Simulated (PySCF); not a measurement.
**CH4BClO: NMR shifts at several levels of theory**

Aim: compute the NMR shifts of CH4BClO (`CB(O)Cl`) at several levels, and see how far they spread and what each costs.

The runs use PySCF 2.14.0, with density-fitted response routines of our own; the level of theory stands in each step. All values are computed, except where a source is named. Atoms are numbered from 0 throughout.

## Step 1: Starting geometry

8 atoms, charge 0, multiplicity 1; geometry from: GFN2-xTB. The atoms were then displaced at random by about 0.01 Å, so the start is not that level's minimum.

Bonds of the start (Å): C0–B1 1.57, B1–O2 1.32, B1–Cl3 1.74, C0–H4 1.12, C0–H5 1.06, C0–H6 1.09, O2–H7 0.95.

## Step 2: Geometry optimisation at PBE0-D3(BJ)/def2-SVP

What the job is given:

```
{"job": {"xc": "PBE0", "basis": "def2-SVP", "d3": "d3bj", "grid": 1, "shake": 0.01, "kind": "geom"}, "charge": 0, "multiplicity": 1}
C     -0.870750    -0.208440    -0.034010
B      0.558330     0.442770     0.072360
O      1.689630    -0.227980    -0.078080
Cl     0.778530     2.135410     0.428560
H     -1.562350     0.441790    -0.628210
H     -0.891290    -1.168470    -0.490890
H     -1.329650    -0.278420     0.949870
H      1.682680    -1.155790    -0.272080
```

The run is started by

```console
$ OMP_NUM_THREADS=1 python probes_run.py task.json out
```

This one command runs all jobs of the session in turn.

Output:

```text
step   0  E = -600.33444545  max force = 0.035326
step   1  E = -600.33799326  max force = 0.006889
step   2  E = -600.33817533  max force = 0.002359
step   3  E = -600.33819322  max force = 0.001455
step   4  E = -600.33820525  max force = 0.000458
step   5  E = -600.33821077  max force = 0.000641
step   6  E = -600.33822469  max force = 0.001467
step   7  E = -600.33823530  max force = 0.001400
step   8  E = -600.33824524  max force = 0.000637
step   9  E = -600.33824892  max force = 0.000184
optimisation converged
```

Run time: 15 s. Hardware: 1 thread of Arm Neoverse V2, shared host; peak memory 0.34 GiB.

Along the way:

```csv
step,energy from step 0 (eV),largest force component (eV/Å)
0,0.0000,1.8165
1,-0.0965,0.3542
2,-0.1015,0.1213
3,-0.1020,0.0748
4,-0.1023,0.0236
5,-0.1025,0.0330
6,-0.1028,0.0754
7,-0.1031,0.0720
8,-0.1034,0.0328
9,-0.1035,0.0095
```

Distances of close pairs at the start and the end, largest changes first:

```csv
bond,before (Å),after (Å),change (Å)
C0–H5,1.063,1.101,+0.038
B1–Cl3,1.744,1.774,+0.030
B1–O2,1.324,1.347,+0.023
C0–H4,1.120,1.101,-0.019
O2–H7,0.948,0.963,+0.015
C0–H6,1.088,1.103,+0.015
C0–B1,1.574,1.569,-0.005
```

The end geometry stands in the next job.

```csv
at the end point,value
point group (found at 0.08 Å tolerance),C1
"rotational constants (GHz, main isotopes)","8.714, 4.545, 3.043"
dipole moment (D),2.97
```

## Step 3: NMR shieldings: PBE0/pcSseg-2

What the job is given:

```
{"job": {"kind": "nmr", "xc": "PBE0", "basis": "pcSseg-2", "pop": false}, "charge": 0, "multiplicity": 1}
C     -0.509039     0.383256     0.821417
B      0.949240     0.962109     0.832593
O      2.065200     0.257046     0.565215
Cl     1.207372     2.669932     1.237504
H     -1.162702     0.998086     0.183205
H     -0.573734    -0.662644     0.483608
H     -0.933729     0.441986     1.837272
H      1.877586    -0.661071     0.344244
```

Method: GIAO PBE0/pcSseg-2 NMR shielding, non-relativistic, gas phase.

Output:

```text
coarse grid: 7368 points
cycle   1  E = -600.5705562769  dE =  3.436e-01  |g| = 6.743e-01  |ddm| = 1.803e+00
cycle   2  E = -600.4783145662  dE =  9.224e-02  |g| = 9.900e-01  |ddm| = 8.149e-01
cycle   3  E = -600.6549911888  dE = -1.767e-01  |g| = 1.174e-01  |ddm| = 5.007e-01
cycle   4  E = -600.6579451570  dE = -2.954e-03  |g| = 2.772e-02  |ddm| = 8.651e-02
cycle   5  E = -600.6580962887  dE = -1.511e-04  |g| = 5.275e-03  |ddm| = 1.726e-02
cycle   6  E = -600.6581023555  dE = -6.067e-06  |g| = 2.000e-03  |ddm| = 5.285e-03
final grid: 66864 points
cycle   7  E = -600.6609520490  dE = -7.058e-05  |g| = 7.675e-03  |ddm| = 2.610e-02
cycle   8  E = -600.6609436057  dE =  8.443e-06  |g| = 9.859e-03  |ddm| = 8.916e-03
cycle   9  E = -600.6609644207  dE = -2.082e-05  |g| = 1.277e-03  |ddm| = 5.205e-03
cycle  10  E = -600.6609646570  dE = -2.362e-07  |g| = 4.006e-04  |ddm| = 6.852e-04
cycle  11  E = -600.6609646870  dE = -2.999e-08  |g| = 6.094e-05  |ddm| = 2.171e-04
cycle  12  E = -600.6609646876  dE = -5.914e-10  |g| = 2.350e-05  |ddm| = 6.577e-05
converged SCF energy = -600.6609646876

GIAO shielding tensors (ppm)
atom      isotropic    diamagn.    paramagn.     s11        s22        s33       span
  0 C      176.448     247.524     -71.076    165.558    167.169    196.618     31.060
  1 B       53.036     192.928    -139.892     21.176     54.746     83.187     62.011
  2 O      146.178     385.826    -239.648     -6.397    190.804    254.128    260.525
  3 Cl     803.064    1146.834    -343.769    557.485    891.666    960.043    402.558
  4 H       30.303      30.457      -0.154     26.263     29.301     35.344      9.081
  5 H       31.097      32.661      -1.564     26.998     28.993     37.300     10.302
  6 H       30.340      28.938       1.402     26.568     28.991     35.460      8.891
  7 H       26.167      32.864      -6.698     21.122     23.715     33.664     12.542
```

Run time: 15 s. Hardware: 1 thread of Arm Neoverse V2, shared host; peak memory 0.9 GiB.

Shifts follow as δ = σ(reference) − σ, with reference shieldings (ppm) from runs at the same level and on the same kind of geometry: 1H TMS 31.25, 13C TMS 184.1, 17O H2O 328.2, 11B BF3·OEt2 99.1, 35Cl HCl 941. The references are single molecules in the gas phase, so shifts against H2O, NH3, PH3, H3PO4 or CFCl3 are not on the usual liquid scales and can be off by tens of ppm. Atoms listed in one row are averaged.

```csv
atoms,environment,σ (ppm),δ (ppm)
C0,methyl carbon bonded to B,176.4,7.7
H7,hydrogen on an oxygen bonded to B,26.17,5.08
"H4, H5, H6",hydrogen on a methyl carbon bonded to B,30.58,0.67
B1,"boron bonded to C, Cl, O",53.0,46.0
O2,"oxygen bonded to B, H",146.2,182.0
Cl3,chlorine bonded to B,803,138
```

## Step 4: Shielding tensors: mPW1PW91/pcSseg-2

Settings changed since step 3:

```diff
@@ -1,2 +1,2 @@
-{"job": {"kind": "nmr", "xc": "PBE0", "basis": "pcSseg-2", "pop": false}, "charge": 0, "multiplicity": 1}
+{"job": {"kind": "nmr", "xc": "mPW1PW91", "basis": "pcSseg-2", "pop": false}, "charge": 0, "multiplicity": 1}
 C     -0.509039     0.383256     0.821417
```

With the program's defaults for keys left out, this is: GIAO mPW1PW91/pcSseg-2 NMR shielding, non-relativistic, gas phase.

Output:

```text
coarse grid: 7368 points
cycle   1  E = -600.8709606113  dE =  3.456e-01  |g| = 6.916e-01  |ddm| = 1.799e+00
cycle   2  E = -600.7736919235  dE =  9.727e-02  |g| = 1.015e+00  |ddm| = 8.356e-01
cycle   3  E = -600.9590959831  dE = -1.854e-01  |g| = 1.203e-01  |ddm| = 5.189e-01
cycle   4  E = -600.9621953854  dE = -3.099e-03  |g| = 2.776e-02  |ddm| = 8.907e-02
cycle   5  E = -600.9623460972  dE = -1.507e-04  |g| = 5.339e-03  |ddm| = 1.735e-02
cycle   6  E = -600.9623523038  dE = -6.207e-06  |g| = 2.002e-03  |ddm| = 5.319e-03
final grid: 66864 points
cycle   7  E = -600.9642432465  dE = -6.692e-05  |g| = 5.991e-03  |ddm| = 2.591e-02
cycle   8  E = -600.9642393697  dE =  3.877e-06  |g| = 7.194e-03  |ddm| = 7.289e-03
cycle   9  E = -600.9642513177  dE = -1.195e-05  |g| = 9.258e-04  |ddm| = 4.121e-03
cycle  10  E = -600.9642514272  dE = -1.095e-07  |g| = 3.900e-04  |ddm| = 5.248e-04
cycle  11  E = -600.9642514537  dE = -2.654e-08  |g| = 5.670e-05  |ddm| = 1.895e-04
cycle  12  E = -600.9642514542  dE = -4.854e-10  |g| = 2.148e-05  |ddm| = 5.798e-05
converged SCF energy = -600.9642514542

GIAO shielding tensors (ppm)
atom      isotropic    diamagn.    paramagn.     s11        s22        s33       span
  0 C      175.782     247.781     -71.999    164.990    166.620    195.735     30.746
  1 B       53.007     192.952    -139.945     21.358     54.730     82.932     61.574
  2 O      146.727     385.759    -239.033     -4.962    190.817    254.325    259.287
  3 Cl     802.907    1147.051    -344.144    557.015    891.791    959.915    402.900
  4 H       30.354      30.468      -0.114     26.330     29.365     35.365      9.035
  5 H       31.144      32.682      -1.538     27.064     29.058     37.309     10.245
  6 H       30.391      28.927       1.464     26.636     29.057     35.481      8.845
  7 H       26.235      32.833      -6.598     21.165     23.787     33.752     12.587
```

It took 14 s on 1 thread of Arm Neoverse V2, shared host; peak memory 0.9 GiB.

Key values: δ C0 7.7, B1 46.1, O2 180.4, Cl3 135, H7 5.06, H4 0.66 ppm (means over like atoms).

## Step 5: Shielding tensors: WP04/pcSseg-2

Settings changed since step 4:

```diff
@@ -1,2 +1,2 @@
-{"job": {"kind": "nmr", "xc": "mPW1PW91", "basis": "pcSseg-2", "pop": false}, "charge": 0, "multiplicity": 1}
+{"job": {"kind": "nmr", "xc": "WP04", "basis": "pcSseg-2", "pop": false}, "charge": 0, "multiplicity": 1}
 C     -0.509039     0.383256     0.821417
```

With the program's defaults for keys left out, this is: GIAO WP04/pcSseg-2 NMR shielding, non-relativistic, gas phase.

Output:

```text
coarse grid: 7368 points
cycle   1  E = -608.2298412356  dE =  3.540e-01  |g| = 1.067e+00  |ddm| = 1.786e+00
cycle   2  E = -607.8559909761  dE =  3.739e-01  |g| = 1.726e+00  |ddm| = 1.363e+00
cycle   3  E = -608.4164149156  dE = -5.604e-01  |g| = 2.778e-01  |ddm| = 9.488e-01
cycle   4  E = -608.4320763289  dE = -1.566e-02  |g| = 5.839e-02  |ddm| = 1.895e-01
cycle   5  E = -608.4327836951  dE = -7.074e-04  |g| = 1.592e-02  |ddm| = 4.012e-02
cycle   6  E = -608.4328405908  dE = -5.690e-05  |g| = 3.402e-03  |ddm| = 1.349e-02
cycle   7  E = -608.4328429848  dE = -2.394e-06  |g| = 6.230e-04  |ddm| = 2.318e-03
final grid: 66864 points
cycle   8  E = -608.4362003767  dE = -1.258e-04  |g| = 6.396e-03  |ddm| = 3.601e-02
cycle   9  E = -608.4361949811  dE =  5.396e-06  |g| = 7.700e-03  |ddm| = 8.291e-03
cycle  10  E = -608.4362096015  dE = -1.462e-05  |g| = 5.855e-04  |ddm| = 4.856e-03
cycle  11  E = -608.4362096423  dE = -4.075e-08  |g| = 3.440e-04  |ddm| = 6.623e-04
cycle  12  E = -608.4362096688  dE = -2.650e-08  |g| = 6.253e-05  |ddm| = 3.105e-04
cycle  13  E = -608.4362096696  dE = -8.458e-10  |g| = 2.254e-05  |ddm| = 4.520e-05
converged SCF energy = -608.4362096696

GIAO shielding tensors (ppm)
atom      isotropic    diamagn.    paramagn.     s11        s22        s33       span
  0 C      164.367     246.212     -81.845    154.450    155.820    182.830     28.380
  1 B       45.959     192.845    -146.886     16.023     47.425     74.429     58.406
  2 O      152.602     386.518    -233.917     14.641    193.653    249.511    234.870
  3 Cl     799.913    1151.010    -351.097    556.322    878.959    964.457    408.136
  4 H       30.676      30.832      -0.156     26.902     29.835     35.291      8.388
  5 H       31.425      32.992      -1.567     27.616     29.543     37.115      9.499
  6 H       30.714      29.268       1.446     27.194     29.539     35.408      8.213
  7 H       26.631      32.474      -5.843     21.444     24.162     34.286     12.843
```

Wall time 16 s (1 thread of Arm Neoverse V2, shared host); peak memory 0.9 GiB.

In short: δ C0 7.7, B1 48.2, O2 161.5, Cl3 101, H7 4.98, H4 0.67 ppm (means over like atoms).

## Step 6: Nuclear shieldings: B97-2/pcSseg-2

Settings changed since step 5:

```diff
@@ -1,2 +1,2 @@
-{"job": {"kind": "nmr", "xc": "WP04", "basis": "pcSseg-2", "pop": false}, "charge": 0, "multiplicity": 1}
+{"job": {"kind": "nmr", "xc": "B97-2", "basis": "pcSseg-2", "pop": false}, "charge": 0, "multiplicity": 1}
 C     -0.509039     0.383256     0.821417
```

With the program's defaults for keys left out, this is: GIAO B97-2/pcSseg-2 NMR shielding, non-relativistic, gas phase.

Output:

```text
coarse grid: 7368 points
cycle   1  E = -600.8695441782  dE =  3.369e-01  |g| = 7.090e-01  |ddm| = 1.803e+00
cycle   2  E = -600.7534246604  dE =  1.161e-01  |g| = 1.068e+00  |ddm| = 8.868e-01
cycle   3  E = -600.9624948237  dE = -2.091e-01  |g| = 1.304e-01  |ddm| = 5.602e-01
cycle   4  E = -600.9662308461  dE = -3.736e-03  |g| = 2.785e-02  |ddm| = 9.755e-02
cycle   5  E = -600.9663802751  dE = -1.494e-04  |g| = 5.900e-03  |ddm| = 1.746e-02
cycle   6  E = -600.9663879060  dE = -7.631e-06  |g| = 2.092e-03  |ddm| = 5.721e-03
final grid: 66864 points
cycle   7  E = -600.9641412638  dE = -8.402e-05  |g| = 6.139e-03  |ddm| = 2.931e-02
cycle   8  E = -600.9641390231  dE =  2.241e-06  |g| = 6.012e-03  |ddm| = 6.181e-03
cycle   9  E = -600.9641459944  dE = -6.971e-06  |g| = 1.667e-03  |ddm| = 3.758e-03
cycle  10  E = -600.9641464386  dE = -4.442e-07  |g| = 3.964e-04  |ddm| = 8.038e-04
cycle  11  E = -600.9641464682  dE = -2.964e-08  |g| = 6.256e-05  |ddm| = 2.240e-04
cycle  12  E = -600.9641464689  dE = -7.180e-10  |g| = 2.383e-05  |ddm| = 5.830e-05
converged SCF energy = -600.9641464689

GIAO shielding tensors (ppm)
atom      isotropic    diamagn.    paramagn.     s11        s22        s33       span
  0 C      175.988     247.861     -71.873    165.535    166.959    195.469     29.934
  1 B       55.485     193.157    -137.672     25.516     57.669     83.270     57.754
  2 O      152.126     386.112    -233.987      6.281    195.633    254.463    248.182
  3 Cl     811.497    1147.360    -335.864    573.575    895.240    965.676    392.101
  4 H       30.424      30.591      -0.167     26.430     29.455     35.385      8.955
  5 H       31.216      32.880      -1.664     27.166     29.142     37.339     10.174
  6 H       30.457      28.936       1.521     26.733     29.147     35.490      8.758
  7 H       26.392      33.042      -6.650     21.296     23.893     33.987     12.691
```

Run time: 14 s. Hardware: 1 thread of Arm Neoverse V2, shared host; peak memory 0.9 GiB.

Key values: δ C0 7.5, B1 44.6, O2 174.1, Cl3 125, H7 4.97, H4 0.66 ppm (means over like atoms).

## Step 7: Nuclear shieldings: BHandHLYP/pcSseg-2

Settings changed since step 6:

```diff
@@ -1,2 +1,2 @@
-{"job": {"kind": "nmr", "xc": "B97-2", "basis": "pcSseg-2", "pop": false}, "charge": 0, "multiplicity": 1}
+{"job": {"kind": "nmr", "xc": "BHandHLYP", "basis": "pcSseg-2", "pop": false}, "charge": 0, "multiplicity": 1}
 C     -0.509039     0.383256     0.821417
```

Level: GIAO BHandHLYP/pcSseg-2 NMR shielding, non-relativistic, gas phase.

Output:

```text
coarse grid: 7368 points
cycle   1  E = -600.8241122849  dE =  3.994e-01  |g| = 6.214e-01  |ddm| = 1.759e+00
cycle   2  E = -600.8188028522  dE =  5.309e-03  |g| = 6.897e-01  |ddm| = 6.305e-01
cycle   3  E = -600.8998701386  dE = -8.107e-02  |g| = 6.660e-02  |ddm| = 3.135e-01
cycle   4  E = -600.9007294667  dE = -8.593e-04  |g| = 2.422e-02  |ddm| = 5.320e-02
cycle   5  E = -600.9008562282  dE = -1.268e-04  |g| = 3.408e-03  |ddm| = 1.834e-02
cycle   6  E = -600.9008589522  dE = -2.724e-06  |g| = 9.869e-04  |ddm| = 3.541e-03
final grid: 66864 points
cycle   7  E = -600.9024217381  dE = -3.016e-05  |g| = 3.022e-03  |ddm| = 1.676e-02
cycle   8  E = -600.9024224341  dE = -6.960e-07  |g| = 2.443e-03  |ddm| = 3.008e-03
cycle   9  E = -600.9024236809  dE = -1.247e-06  |g| = 2.610e-04  |ddm| = 1.342e-03
cycle  10  E = -600.9024236880  dE = -7.166e-09  |g| = 1.826e-04  |ddm| = 2.013e-04
cycle  11  E = -600.9024236940  dE = -5.973e-09  |g| = 1.677e-05  |ddm| = 8.799e-05
cycle  12  E = -600.9024236941  dE = -7.208e-11  |g| = 7.653e-06  |ddm| = 1.802e-05
converged SCF energy = -600.9024236941

GIAO shielding tensors (ppm)
atom      isotropic    diamagn.    paramagn.     s11        s22        s33       span
  0 C      176.779     244.846     -68.068    166.224    167.748    196.363     30.139
  1 B       56.163     191.758    -135.595     24.221     58.921     85.348     61.127
  2 O      158.732     385.581    -226.849     15.145    202.534    258.517    243.372
  3 Cl     822.319    1147.181    -324.862    584.620    898.215    984.123    399.503
  4 H       30.495      30.417       0.078     26.419     29.473     35.593      9.175
  5 H       31.296      32.543      -1.247     27.130     29.183     37.574     10.445
  6 H       30.532      29.053       1.479     26.728     29.169     35.700      8.972
  7 H       26.512      32.716      -6.204     20.927     23.840     34.770     13.843
```

Run time: 17 s. Hardware: 1 thread of Arm Neoverse V2, shared host; peak memory 0.9 GiB.

In short: δ C0 7.5, B1 47.4, O2 167.9, Cl3 113, H7 4.94, H4 0.67 ppm (means over like atoms).

## Step 8: Shielding tensors: CAM-B3LYP/pcSseg-2

Settings changed since step 7:

```diff
@@ -1,2 +1,2 @@
-{"job": {"kind": "nmr", "xc": "BHandHLYP", "basis": "pcSseg-2", "pop": false}, "charge": 0, "multiplicity": 1}
+{"job": {"kind": "nmr", "xc": "CAM-B3LYP", "basis": "pcSseg-2", "pop": false}, "charge": 0, "multiplicity": 1}
 C     -0.509039     0.383256     0.821417
```

Level: GIAO CAM-B3LYP/pcSseg-2 NMR shielding, non-relativistic, gas phase.

Output:

```text
coarse grid: 7368 points
cycle   1  E = -600.8378701200  dE =  4.005e-01  |g| = 6.877e-01  |ddm| = 1.762e+00
cycle   2  E = -600.8026377480  dE =  3.523e-02  |g| = 8.667e-01  |ddm| = 7.151e-01
cycle   3  E = -600.9282210295  dE = -1.256e-01  |g| = 8.045e-02  |ddm| = 3.793e-01
cycle   4  E = -600.9295046036  dE = -1.284e-03  |g| = 2.721e-02  |ddm| = 6.317e-02
cycle   5  E = -600.9296528221  dE = -1.482e-04  |g| = 4.137e-03  |ddm| = 1.925e-02
cycle   6  E = -600.9296571438  dE = -4.322e-06  |g| = 1.298e-03  |ddm| = 4.934e-03
final grid: 66864 points
cycle   7  E = -600.9317491600  dE = -5.225e-05  |g| = 4.032e-03  |ddm| = 2.045e-02
cycle   8  E = -600.9317498520  dE = -6.921e-07  |g| = 3.623e-03  |ddm| = 4.058e-03
cycle   9  E = -600.9317525125  dE = -2.660e-06  |g| = 4.265e-04  |ddm| = 1.905e-03
cycle  10  E = -600.9317525297  dE = -1.720e-08  |g| = 2.805e-04  |ddm| = 2.940e-04
cycle  11  E = -600.9317525435  dE = -1.377e-08  |g| = 2.605e-05  |ddm| = 1.317e-04
cycle  12  E = -600.9317525437  dE = -1.571e-10  |g| = 1.054e-05  |ddm| = 2.891e-05
converged SCF energy = -600.9317525437

GIAO shielding tensors (ppm)
atom      isotropic    diamagn.    paramagn.     s11        s22        s33       span
  0 C      175.215     244.504     -69.289    164.194    165.675    195.776     31.582
  1 B       50.031     191.489    -141.458     16.718     51.324     82.051     65.332
  2 O      149.651     385.380    -235.729      0.939    193.884    254.131    253.192
  3 Cl     802.017    1147.285    -345.268    554.923    882.322    968.806    413.883
  4 H       30.370      30.383      -0.013     26.357     29.404     35.348      8.990
  5 H       31.184      32.314      -1.130     27.104     29.109     37.340     10.237
  6 H       30.406      29.275       1.131     26.665     29.095     35.459      8.794
  7 H       26.271      32.723      -6.452     21.162     23.745     33.905     12.743
```

Wall time 23 s (1 thread of Arm Neoverse V2, shared host); peak memory 0.94 GiB.

Key values: δ C0 7.3, B1 47.8, O2 180.1, Cl3 132, H7 5.07, H4 0.68 ppm (means over like atoms).

## Step 9: Nuclear shieldings: wB97X-D/pcSseg-2

Settings changed since step 8:

```diff
@@ -1,2 +1,2 @@
-{"job": {"kind": "nmr", "xc": "CAM-B3LYP", "basis": "pcSseg-2", "pop": false}, "charge": 0, "multiplicity": 1}
+{"job": {"kind": "nmr", "xc": "wB97X-D", "basis": "pcSseg-2", "pop": false}, "charge": 0, "multiplicity": 1}
 C     -0.509039     0.383256     0.821417
```

Method: GIAO wB97X-D/pcSseg-2 NMR shielding, non-relativistic, gas phase.

Output:

```text
coarse grid: 7368 points
cycle   1  E = -600.8383092052  dE =  4.142e-01  |g| = 6.786e-01  |ddm| = 1.766e+00
cycle   2  E = -600.8309369967  dE =  7.372e-03  |g| = 7.711e-01  |ddm| = 6.565e-01
cycle   3  E = -600.9278606360  dE = -9.692e-02  |g| = 6.633e-02  |ddm| = 3.243e-01
cycle   4  E = -600.9287736563  dE = -9.130e-04  |g| = 2.424e-02  |ddm| = 5.510e-02
cycle   5  E = -600.9289004752  dE = -1.268e-04  |g| = 4.393e-03  |ddm| = 1.999e-02
cycle   6  E = -600.9289062367  dE = -5.761e-06  |g| = 1.156e-03  |ddm| = 6.178e-03
final grid: 66864 points
cycle   7  E = -600.9342366140  dE = -2.147e-04  |g| = 6.175e-03  |ddm| = 4.085e-02
cycle   8  E = -600.9342397254  dE = -3.111e-06  |g| = 5.047e-03  |ddm| = 7.602e-03
cycle   9  E = -600.9342444706  dE = -4.745e-06  |g| = 8.900e-04  |ddm| = 2.962e-03
cycle  10  E = -600.9342445719  dE = -1.012e-07  |g| = 4.255e-04  |ddm| = 5.971e-04
cycle  11  E = -600.9342446072  dE = -3.532e-08  |g| = 7.424e-05  |ddm| = 2.600e-04
cycle  12  E = -600.9342446087  dE = -1.513e-09  |g| = 1.717e-05  |ddm| = 8.460e-05
cycle  13  E = -600.9342446088  dE = -1.288e-10  |g| = 6.485e-06  |ddm| = 2.754e-05
converged SCF energy = -600.9342446088

GIAO shielding tensors (ppm)
atom      isotropic    diamagn.    paramagn.     s11        s22        s33       span
  0 C      176.933     247.361     -70.428    166.397    167.906    196.495     30.098
  1 B       54.520     193.396    -138.875     23.086     56.448     84.027     60.942
  2 O      153.132     384.433    -231.301      7.378    195.022    256.996    249.618
  3 Cl     812.048    1147.127    -335.079    571.318    894.158    970.670    399.352
  4 H       30.427      30.501      -0.074     26.366     29.410     35.507      9.141
  5 H       31.219      32.684      -1.465     27.093     29.113     37.451     10.358
  6 H       30.465      29.034       1.431     26.671     29.102     35.624      8.952
  7 H       26.387      32.501      -6.115     21.181     23.865     34.114     12.932
```

Run time: 22 s. Hardware: 1 thread of Arm Neoverse V2, shared host; peak memory 0.92 GiB.

Key values: δ C0 7.5, B1 45.4, O2 173.7, Cl3 124, H7 4.97, H4 0.65 ppm (means over like atoms).

[end of part 1 of 2]
